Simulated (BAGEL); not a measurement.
**Si2H4OF2 (SMILES O[SiH](F)[SiH2]F) at HF/def2-SVP (density fitting with cc-pvqz-jkfit)**

Aim: the energy change on altering one bond length of Si2H4OF2 at HF/def2-SVP (density fitting with cc-pvqz-jkfit), from 2 runs. 

Program for the calculation: BAGEL 1.2.2.

### Step 1. The structure to begin with

The species is Si2H4OF2 (9 atoms), meant as a singlet with charge 0. SMILES: `O[SiH](F)[SiH2]F`. The coordinates come from a PBE0-D4/def2-TZVP relaxation. This is one conformer, not always the lowest.

Bond lengths: O1–Si2 1.634 Å, Si2–F3 1.601 Å, Si2–Si4 2.358 Å, Si4–F5 1.612 Å, O1–H6 0.959 Å, Si2–H7 1.480 Å, Si4–H8 1.485 Å, Si4–H9 1.487 Å. Some angles: O1–Si2–F3 110.8°, O1–Si2–Si4 109.5°, F3–Si2–Si4 107.8°, Si2–Si4–F5 106.0°, O1–Si2–H7 106.2°, F3–Si2–H7 107.1°, Si4–Si2–H7 115.4°, Si2–O1–H6 118.4°, Si2–Si4–H8 114.0°, Si2–Si4–H9 111.6°.

### Step 2. A single-point energy at HF/def2-SVP (density fitting with cc-pvqz-jkfit)

Input file job.json:

```json
{ "bagel": [

{
  "title": "molecule",
  "basis": "svp",
  "df_basis": "cc-pvqz-jkfit",
  "angstrom": "true",
  "geometry": [
    { "atom": "O", "xyz": [    0.844300,    1.766700,   -0.485000 ] },
    { "atom": "Si", "xyz": [    0.969400,    0.137800,   -0.453100 ] },
    { "atom": "F", "xyz": [    0.986700,   -0.459700,   -1.938500 ] },
    { "atom": "Si", "xyz": [   -0.894000,   -0.772400,    0.668300 ] },
    { "atom": "F", "xyz": [   -2.133900,    0.202600,    0.333800 ] },
    { "atom": "H", "xyz": [   -0.014200,    2.154900,   -0.665100 ] },
    { "atom": "H", "xyz": [    2.284600,   -0.163900,    0.153800 ] },
    { "atom": "H", "xyz": [   -1.253000,   -2.143900,    0.226600 ] },
    { "atom": "H", "xyz": [   -0.701500,   -0.768300,    2.142300 ] }
  ]
},
{ "title": "hf" },
{ "title": "print", "file": "orbitals.molden", "orbitals": "true" }

]}
```

On the command line:

```
$ BAGEL_NUM_THREADS=1 BAGEL job.json > job.out
```

The program printed:

```text
* using 1 threads per process

  ===============================================================
  ===============================================================

  *** Geometry ***

  { "atom" : "O", "xyz" : [      1.595496,      3.338579,     -0.916517 ] },
  { "atom" : "Si", "xyz" : [      1.831901,      0.260404,     -0.856235 ] },
  { "atom" : "F", "xyz" : [      1.864593,     -0.868707,     -3.663234 ] },
  { "atom" : "Si", "xyz" : [     -1.689415,     -1.459624,      1.262904 ] },
  { "atom" : "F", "xyz" : [     -4.032487,      0.382859,      0.630791 ] },
  { "atom" : "H", "xyz" : [     -0.026834,      4.072171,     -1.256857 ] },
  { "atom" : "H", "xyz" : [      4.317268,     -0.309726,      0.290640 ] },
  { "atom" : "H", "xyz" : [     -2.367827,     -4.051384,      0.428212 ] },
  { "atom" : "H", "xyz" : [     -1.325643,     -1.451877,      4.048360 ] },

  Number of auxiliary basis functions:      818

  Since a DF basis is specified, we compute 2- and 3-index integrals:
    o Being stored without compression. Storage requirement is 0.063 GB

  Number of basis functions:       98
  Number of electrons      :       58

    * METHOD: MOLECULE                             1.08

  *** RHF ***

  === Nuclear Repulsion ===
   307.6913627647

      * DIIS with orbital gradients will be used.

  === RHF iteration (svp) ===
      0       -853.33755822          0.02135508           0.24
      1       -853.54713418          0.01431772           0.23
      2       -853.68272267          0.00106898           0.23
      3       -853.68412551          0.00018700           0.24
      4       -853.68416043          0.00007754           0.23
      5       -853.68416560          0.00001798           0.23
      6       -853.68416607          0.00000482           0.23
      7       -853.68416611          0.00000145           0.23
      8       -853.68416611          0.00000064           0.23
      9       -853.68416611          0.00000020           0.24
     10       -853.68416611          0.00000005           0.27
     11       -853.68416611          0.00000003           0.23
     12       -853.68416611          0.00000001           0.23
    * SCF iteration converged.

    * Permanent dipole moment:
           (    0.075116,     0.198972,    -0.505517) a.u.

    * METHOD: HF                                   3.47

    * METHOD: PRINT                                0.02

  ===============================================================
```

Run time: 5.1 s. Hardware: 1 thread of Intel Xeon Platinum 8259CL at 2.50GHz (Skylake/Cascade Lake), shared host; peak memory 0.22 GiB.

### Step 3. The distorted shape, same level

Input file input.json:

```json
{ "bagel": [

{
  "title": "molecule",
  "basis": "svp",
  "df_basis": "cc-pvqz-jkfit",
  "angstrom": true,
  "geometry": [
    { "atom": "O", "xyz": [    0.647016,    1.811956,   -0.576037 ] },
    { "atom": "Si", "xyz": [    0.772116,    0.183056,   -0.544137 ] },
    { "atom": "F", "xyz": [    0.789416,   -0.414444,   -2.029537 ] },
    { "atom": "Si", "xyz": [   -1.091284,   -0.727144,    0.577263 ] },
    { "atom": "F", "xyz": [   -2.331184,    0.247856,    0.242763 ] },
    { "atom": "H", "xyz": [   -0.211484,    2.200156,   -0.756137 ] },
    { "atom": "H", "xyz": [    2.284600,   -0.163900,    0.153800 ] },
    { "atom": "H", "xyz": [   -1.450284,   -2.098644,    0.135563 ] },
    { "atom": "H", "xyz": [   -0.898784,   -0.723044,    2.051263 ] }
  ]
},
{
  "title": "hf"
},
{
  "title": "print",
  "file": "orbitals.molden",
  "orbitals": true
}

]}
```

On the command line:

```
$ BAGEL_NUM_THREADS=1 BAGEL input.json > input.out
```

The program printed:

```text
* using 1 threads per process

  ===============================================================
  ===============================================================

  *** Geometry ***

  { "atom" : "O", "xyz" : [      1.222683,      3.424101,     -1.088552 ] },
  { "atom" : "Si", "xyz" : [      1.459088,      0.345926,     -1.028270 ] },
  { "atom" : "F", "xyz" : [      1.491780,     -0.783186,     -3.835269 ] },
  { "atom" : "Si", "xyz" : [     -2.062228,     -1.374103,      1.090869 ] },
  { "atom" : "F", "xyz" : [     -4.405299,      0.468380,      0.458756 ] },
  { "atom" : "H", "xyz" : [     -0.399647,      4.157692,     -1.428892 ] },
  { "atom" : "H", "xyz" : [      4.317268,     -0.309726,      0.290640 ] },
  { "atom" : "H", "xyz" : [     -2.740640,     -3.965862,      0.256177 ] },
  { "atom" : "H", "xyz" : [     -1.698456,     -1.366355,      3.876325 ] },

  Number of auxiliary basis functions:      818

  Since a DF basis is specified, we compute 2- and 3-index integrals:
    o Being stored without compression. Storage requirement is 0.063 GB

  Number of basis functions:       98
  Number of electrons      :       58

    * METHOD: MOLECULE                             1.03

  *** RHF ***

  === Nuclear Repulsion ===
   306.6216874739

      * DIIS with orbital gradients will be used.

  === RHF iteration (svp) ===
      0       -853.32088821          0.02137655           0.24
      1       -853.53042399          0.01438810           0.23
      2       -853.66773203          0.00106446           0.23
      3       -853.66919070          0.00018630           0.25
      4       -853.66922814          0.00007441           0.23
      5       -853.66923309          0.00001883           0.23
      6       -853.66923358          0.00000494           0.23
      7       -853.66923362          0.00000141           0.23
      8       -853.66923363          0.00000062           0.23
      9       -853.66923363          0.00000021           0.25
     10       -853.66923363          0.00000005           0.23
     11       -853.66923363          0.00000003           0.23
     12       -853.66923363          0.00000001           0.23
    * SCF iteration converged.

    * Permanent dipole moment:
           (    0.236727,     0.180928,    -0.466098) a.u.

    * METHOD: HF                                   3.47

    * METHOD: PRINT                                0.02

  ===============================================================
```

Wall time 5.1 s (1 thread of Intel Xeon Platinum 8259CL at 2.50GHz (Skylake/Cascade Lake), shared host); peak memory 0.22 GiB.

### Step 4. Summary of results

Level: HF/def2-SVP (density fitting with cc-pvqz-jkfit).

| quantity | value |
| --- | --- |
| first shape: total energy | -853.68417 Eh |
| first shape: dipole moment | 1.39 D |
| first shape: HOMO energy | -11.39 eV |
| first shape: LUMO energy | 2.62 eV |
| first shape: HOMO–LUMO gap | 14.00 eV |
| distorted shape: total energy | -853.66923 Eh |
| distorted shape: dipole moment | 1.41 D |
| distorted shape: HOMO energy | -11.28 eV |
| distorted shape: LUMO energy | 2.52 eV |
| distorted shape: HOMO–LUMO gap | 13.80 eV |
| energy change with the Si2–H7 bond stretched from 1.480 to 1.702 Å | 0.406 eV |

**Reading.** With the Si2–H7 bond stretched from 1.480 to 1.702 Å the energy rises by 0.41 eV (9.4 kcal/mol). The first shape isn't relaxed at this level, so the change isn't measured from a minimum.
